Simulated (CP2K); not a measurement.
# C6H12Cl4Si4 (SMILES Cl[Si@]12C[Si@]3(Cl)C[Si@](Cl)(C1)C[Si@](Cl)(C2)C3) at revPBE-D3(0)/TZVP-GTH (core potential, ngrids 5)

Aim: the energy difference between two shapes of C6H12Cl4Si4 at revPBE-D3(0)/TZVP-GTH (core potential, ngrids 5), from 2 runs. 

The results are computed with CP2K 2026.2.

2 further runs of the same task are left out: 2 set aside as unsound or not needed.

**1. The system as given**

The species is C6H12Cl4Si4 (26 atoms), meant as a singlet with charge 0. As SMILES, `Cl[Si@]12C[Si@]3(Cl)C[Si@](Cl)(C1)C[Si@](Cl)(C2)C3`. The coordinates come from a GFN2-xTB relaxation. This is one conformer, not always the lowest.

Some bond lengths: Cl1–Si2 2.037 Å, Si2–C3 1.902 Å, C3–Si4 1.902 Å, Si4–Cl5 2.037 Å, Si4–C6 1.902 Å, C6–Si7 1.902 Å, Si7–Cl8 2.037 Å, Si2–C9 1.902 Å, Si7–C9 1.902 Å, Si7–C10 1.902 Å, C10–Si11 1.902 Å, Si11–Cl12 2.037 Å, Si2–C13 1.902 Å, Si11–C13 1.902 Å, Si4–C14 1.902 Å, Si11–C14 1.902 Å. Some angles: Cl1–Si2–C3 110.4°, Cl1–Si2–C9 110.4°, Cl1–Si2–C13 110.3°, C3–Si2–C9 108.5°, C3–Si2–C13 108.6°, C9–Si2–C13 108.6°, Si2–C3–Si4 111.3°, C3–Si4–Cl5 110.4°, C3–Si4–C6 108.6°, C3–Si4–C14 108.6°.

**2. The charge distribution at revPBE-D3(0)/TZVP-GTH (core potential, ngrids 5)**

Input file molecule.inp:

```
&GLOBAL
   PROJECT_NAME molecule
   RUN_TYPE ENERGY_FORCE
   PRINT_LEVEL MEDIUM
&END GLOBAL

&FORCE_EVAL
   METHOD Quickstep
   &DFT
      BASIS_SET_FILE_NAME GTH_BASIS_SETS
      POTENTIAL_FILE_NAME GTH_POTENTIALS
      # Quickstep
      &QS
         METHOD GPW
         EPS_DEFAULT 1.0E-10
      &END QS
      &MGRID
         CUTOFF 350
         REL_CUTOFF 50
         NGRIDS 5
      &END MGRID
      # isolated system
      &POISSON
         PERIODIC NONE
         POISSON_SOLVER MULTIPOLE
      &END POISSON
      # self-consistent field
      &SCF
         SCF_GUESS ATOMIC
         EPS_SCF 1.0E-06
         MAX_SCF 150
         ADDED_MOS 5
         &DIAGONALIZATION
            ALGORITHM STANDARD
         &END DIAGONALIZATION
         &MIXING
            METHOD PULAY_MIXING
            ALPHA 0.2
            NBUFFER 8
         &END MIXING
      &END SCF
      # functional
      &XC
         &XC_FUNCTIONAL
            &PBE
               PARAMETRIZATION REVPBE
            &END PBE
         &END XC_FUNCTIONAL
         &VDW_POTENTIAL
            POTENTIAL_TYPE PAIR_POTENTIAL
            &PAIR_POTENTIAL
               TYPE DFTD3
               PARAMETER_FILE_NAME dftd3.dat
               REFERENCE_FUNCTIONAL revPBE
               R_CUTOFF 15
            &END PAIR_POTENTIAL
         &END VDW_POTENTIAL
      &END XC
      &PRINT
         &MOMENTS
            PERIODIC F
            REFERENCE COM
            MAX_MOMENT 2
         &END MOMENTS
         &MO ON
            ENERGIES T
            OCCUPATION_NUMBERS T
            NDIGITS 6
            &EACH
               QS_SCF 0
            &END EACH
            ADD_LAST NUMERIC
         &END MO
         &LOWDIN ON
         &END LOWDIN
         &HIRSHFELD OFF
         &END HIRSHFELD
         &VORONOI ON
            FILENAME =voronoi.txt
         &END VORONOI
         &KINETIC_ENERGY ON
         &END KINETIC_ENERGY
      &END PRINT
   &END DFT
   &SUBSYS
      # vacuum box
      &CELL
         ABC 13.3 13.3 13.4
         PERIODIC NONE
      &END CELL
      &COORD
         Cl    -3.958350     0.104350     0.009330
         Si    -1.922420     0.050410     0.004260
         C     -1.217650     1.720010    -0.573960
         Si     0.684520     1.698540    -0.586800
         Cl     1.409200     3.497440    -1.208930
         C      1.266940     0.311990    -1.751750
         Si     0.602260    -1.381130    -1.194740
         Cl     1.239530    -2.844260    -2.460270
         C     -1.298580    -1.308930    -1.171240
         C      1.218140    -1.720050     0.572930
         Si     0.635310    -0.367820     1.777430
         Cl     1.308570    -0.757280     3.659720
         C     -1.265970    -0.312810     1.752480
         C      1.297410     1.309620     1.171540
         H     -1.591910     1.954950    -1.568760
         H     -1.574370     2.517640     0.075150
         H      0.940640     0.521650    -2.768830
         H      2.354740     0.289490    -1.785690
         H     -1.674800    -1.129820    -2.176870
         H     -1.701880    -2.273770    -0.869010
         H      2.305040    -1.779710     0.581360
         H      0.863020    -2.692720     0.908640
         H     -1.623920     0.444610     2.447490
         H     -1.668150    -1.259180     2.109540
         H      0.986940     2.098240     1.854580
         H      2.385750     1.308560     1.192410
      &END COORD
      &TOPOLOGY
         &CENTER_COORDINATES
         &END CENTER_COORDINATES
      &END TOPOLOGY
      &KIND Cl
         BASIS_SET TZVP-GTH-q7
         POTENTIAL GTH-PBE-q7
      &END KIND
      &KIND Si
         BASIS_SET TZVP-GTH-q4
         POTENTIAL GTH-PBE-q4
      &END KIND
      &KIND C
         BASIS_SET TZVP-GTH-q4
         POTENTIAL GTH-PBE-q4
      &END KIND
      &KIND H
         BASIS_SET TZVP-GTH-q1
         POTENTIAL GTH-PBE-q1
      &END KIND
   &END SUBSYS
   # extra output
   &PRINT
      &FORCES ON
      &END FORCES
   &END PRINT
&END FORCE_EVAL
```

Started as:

```bash
$ OMP_NUM_THREADS=4 cp2k.psmp -i molecule.inp -o molecule.out
```

The log of the run:

```text
CP2K| version string:                                       CP2K version 2026.2
[...]
 GLOBAL| Method name                                                        CP2K
[...]
 GLOBAL| Run type                                                   ENERGY_FORCE
[...]
 DFT| Spin restricted Kohn-Sham (RKS) calculation                            RKS
 DFT| Multiplicity                                                             1
[...]
 DFT| Charge                                                                   0
[...]
 FUNCTIONAL| PBE:
[...]
 QS| Method:                                                                 GPW
[...]
 QS| Density cutoff [a.u.]:                                                175.0
[...]
 QS| Relative density cutoff [a.u.]:                                        25.0
[...]
                             - Atoms:                                         26
[...]
                             - Spherical basis functions:                    310
[...]
 Number of electrons:                                                         80
[...]
     1 NoMix/Diag. 0.20E+00    1.5     1.18494246      -116.8431452707 -1.17E+02
[...]
    24 Pulay/Diag. 0.20E+00    2.1     0.00000040      -117.3405391533 -1.27E-07
  *** SCF run converged in    24 steps ***
[...]
  Overlap energy of the core charge distribution:               0.00000391773018
  Self energy of the core charge distribution:               -272.82277596905180
  Core Hamiltonian energy:                                     71.37834201320179
  Hartree energy:                                             115.83051267269839
  Exchange-correlation energy:                                -31.67646870924791
  Dispersion energy:                                           -0.05015307866152
  Total energy:                                              -117.34053915333088
[...]
                     Mulliken Population Analysis
 #  Atom  Element  Kind  Atomic population                           Net charge
       1     Cl       1          7.114607                             -0.114607
       2     Si       2          3.734851                              0.265149
       3     C        3          4.415274                             -0.415274
       4     Si       2          3.735391                              0.264609
       5     Cl       1          7.112407                             -0.112407
       6     C        3          4.415377                             -0.415377
       7     Si       2          3.734628                              0.265372
       8     Cl       1          7.112237                             -0.112237
       9     C        3          4.415502                             -0.415502
      10     C        3          4.415284                             -0.415284
      11     Si       2          3.735133                              0.264867
      12     Cl       1          7.113045                             -0.113045
[...]
 ENERGY| Total FORCE_EVAL ( QS ) energy [hartree]           -117.340539133115087
[...]
```

Run time: 54 s. Hardware: 4 threads of AMD EPYC 9R14 (Zen 4), shared host; peak memory 2.6 GiB.

**3. The distorted shape, same level**

Input file mol.inp:

```
&GLOBAL
  PROJECT_NAME mol
  RUN_TYPE ENERGY_FORCE
  PRINT_LEVEL MEDIUM
&END GLOBAL

&FORCE_EVAL
  METHOD QS
  &DFT
    BASIS_SET_FILE_NAME GTH_BASIS_SETS
    POTENTIAL_FILE_NAME GTH_POTENTIALS
    &QS
      METHOD GPW
      EPS_DEFAULT 1.0E-10
    &END QS
    &MGRID
      CUTOFF 350
      REL_CUTOFF 50
      NGRIDS 5
    &END MGRID
    &POISSON
      PERIODIC NONE
      POISSON_SOLVER MULTIPOLE
    &END POISSON
    &SCF
      SCF_GUESS ATOMIC
      EPS_SCF 1.0E-06
      MAX_SCF 150
      ADDED_MOS 5
      &DIAGONALIZATION
        ALGORITHM STANDARD
      &END DIAGONALIZATION
      &MIXING
        METHOD PULAY_MIXING
        ALPHA 0.2
        NBUFFER 8
      &END MIXING
    &END SCF
    &XC
      &XC_FUNCTIONAL
        &PBE
          PARAMETRIZATION REVPBE
        &END PBE
      &END XC_FUNCTIONAL
      &VDW_POTENTIAL
        POTENTIAL_TYPE PAIR_POTENTIAL
        &PAIR_POTENTIAL
          TYPE DFTD3
          PARAMETER_FILE_NAME dftd3.dat
          REFERENCE_FUNCTIONAL revPBE
          R_CUTOFF 15
        &END PAIR_POTENTIAL
      &END VDW_POTENTIAL
    &END XC
    &PRINT
      &MOMENTS
        PERIODIC F
        REFERENCE COM
        MAX_MOMENT 2
      &END MOMENTS
      &MO ON
        ENERGIES T
        OCCUPATION_NUMBERS T
        NDIGITS 6
        &EACH
          QS_SCF 0
        &END EACH
        ADD_LAST NUMERIC
      &END MO
      &LOWDIN ON
      &END LOWDIN
      &HIRSHFELD OFF
      &END HIRSHFELD
      &VORONOI ON
        FILENAME =voronoi.txt
      &END VORONOI
      &KINETIC_ENERGY ON
      &END KINETIC_ENERGY
    &END PRINT
  &END DFT
  &SUBSYS
    &CELL
      ABC 13.3 13.3 13.4
      PERIODIC NONE
    &END CELL
    &COORD
      Cl    -3.959270     0.134282     0.010741
      Si    -1.952619     0.054519    -0.023314
      C     -1.216708     1.743254    -0.566545
      Si     0.684165     1.681159    -0.546652
      Cl     1.421016     3.495622    -1.193631
      C      1.230472     0.308121    -1.742128
      Si     0.579437    -1.379903    -1.148977
      Cl     1.192564    -2.840178    -2.451017
      C     -1.294715    -1.298189    -1.173966
      C      1.211975    -1.725761     0.620115
      Si     0.639089    -0.400527     1.793659
      Cl     1.335217    -0.716485     3.647896
      C     -1.283585    -0.291894     1.738447
      C      1.265552     1.304055     1.147081
      H     -1.596406     1.968665    -1.575215
      H     -1.542196     2.505970     0.106032
      H      0.925976     0.500464    -2.787598
      H      2.370722     0.307510    -1.793600
      H     -1.662329    -1.166962    -2.156724
      H     -1.673180    -2.286103    -0.868260
      H      2.320668    -1.757879     0.575333
      H      0.871001    -2.687717     0.908848
      H     -1.634660     0.434991     2.483039
      H     -1.663981    -1.237253     2.097815
      H      1.025865     2.100405     1.844087
      H      2.387887     1.325363     1.194333
    &END COORD
    &TOPOLOGY
      &CENTER_COORDINATES
      &END CENTER_COORDINATES
    &END TOPOLOGY
    &KIND Cl
      BASIS_SET TZVP-GTH-q7
      POTENTIAL GTH-PBE-q7
    &END KIND
    &KIND Si
      BASIS_SET TZVP-GTH-q4
      POTENTIAL GTH-PBE-q4
    &END KIND
    &KIND C
      BASIS_SET TZVP-GTH-q4
      POTENTIAL GTH-PBE-q4
    &END KIND
    &KIND H
      BASIS_SET TZVP-GTH-q1
      POTENTIAL GTH-PBE-q1
    &END KIND
  &END SUBSYS
  &PRINT
    &FORCES ON
    &END FORCES
  &END PRINT
&END FORCE_EVAL
```

Started as:

```bash
$ OMP_NUM_THREADS=4 cp2k.psmp -i mol.inp > mol.out 2>&1
```

The log of the run, shortened:

```text
CP2K| version string:                                       CP2K version 2026.2
[...]
 GLOBAL| Method name                                                        CP2K
[...]
 GLOBAL| Run type                                                   ENERGY_FORCE
[...]
 DFT| Spin restricted Kohn-Sham (RKS) calculation                            RKS
 DFT| Multiplicity                                                             1
[...]
 DFT| Charge                                                                   0
[...]
 FUNCTIONAL| PBE:
[...]
 QS| Method:                                                                 GPW
[...]
 QS| Density cutoff [a.u.]:                                                175.0
[...]
 QS| Relative density cutoff [a.u.]:                                        25.0
[...]
                             - Atoms:                                         26
[...]
                             - Spherical basis functions:                    310
[...]
 Number of electrons:                                                         80
[...]
     1 NoMix/Diag. 0.20E+00    1.6     1.15827588      -116.8563814614 -1.17E+02
[...]
    25 Pulay/Diag. 0.20E+00    2.1     0.00000056      -117.3295787850 -2.89E-07
  *** SCF run converged in    25 steps ***
[...]
  Overlap energy of the core charge distribution:               0.00000407054363
  Self energy of the core charge distribution:               -272.82277596905180
  Core Hamiltonian energy:                                     71.39414800863211
  Hartree energy:                                             115.82607903005304
  Exchange-correlation energy:                                -31.67671396977943
  Dispersion energy:                                           -0.05031995535254
  Total energy:                                              -117.32957878495499
[...]
                     Mulliken Population Analysis
 #  Atom  Element  Kind  Atomic population                           Net charge
       1     Cl       1          7.099496                             -0.099496
       2     Si       2          3.726001                              0.273999
       3     C        3          4.418365                             -0.418365
[...]
 ENERGY| Total FORCE_EVAL ( QS ) energy [hartree]           -117.329579291284006
[...]
```

Run time: 57 s. Hardware: 4 threads of AMD EPYC 9R14 (Zen 4), shared host; peak memory 2.7 GiB.

**4. Results**

Level: revPBE-D3(0)/TZVP-GTH (core potential, ngrids 5).

| quantity | value |
| --- | --- |
| first shape: total energy | -117.34054 Eh |
| first shape: dipole moment | 0.05 D |
| first shape: HOMO energy | -6.87 eV |
| first shape: LUMO energy | -1.57 eV |
| first shape: HOMO–LUMO gap | 5.30 eV |
| first shape: dispersion energy | -131.68 kJ/mol |
| first shape: largest force on an atom | 1.662 eV/Å |
| distorted shape: total energy | -117.32958 Eh |
| distorted shape: dipole moment | 0.81 D |
| distorted shape: HOMO energy | -6.76 eV |
| distorted shape: LUMO energy | -1.55 eV |
| distorted shape: HOMO–LUMO gap | 5.22 eV |
| distorted shape: dispersion energy | -132.12 kJ/mol |
| distorted shape: largest force on an atom | 2.639 eV/Å |
| energy change with the atoms displaced | 0.298 eV |

**Reading.** With the atoms displaced the energy rises by 0.30 eV (6.9 kcal/mol). The first shape isn't relaxed at this level, so the change isn't measured from a minimum. The largest force (first shape) is 1.66 eV/Å: the shape isn't a stationary point for this species at this level.
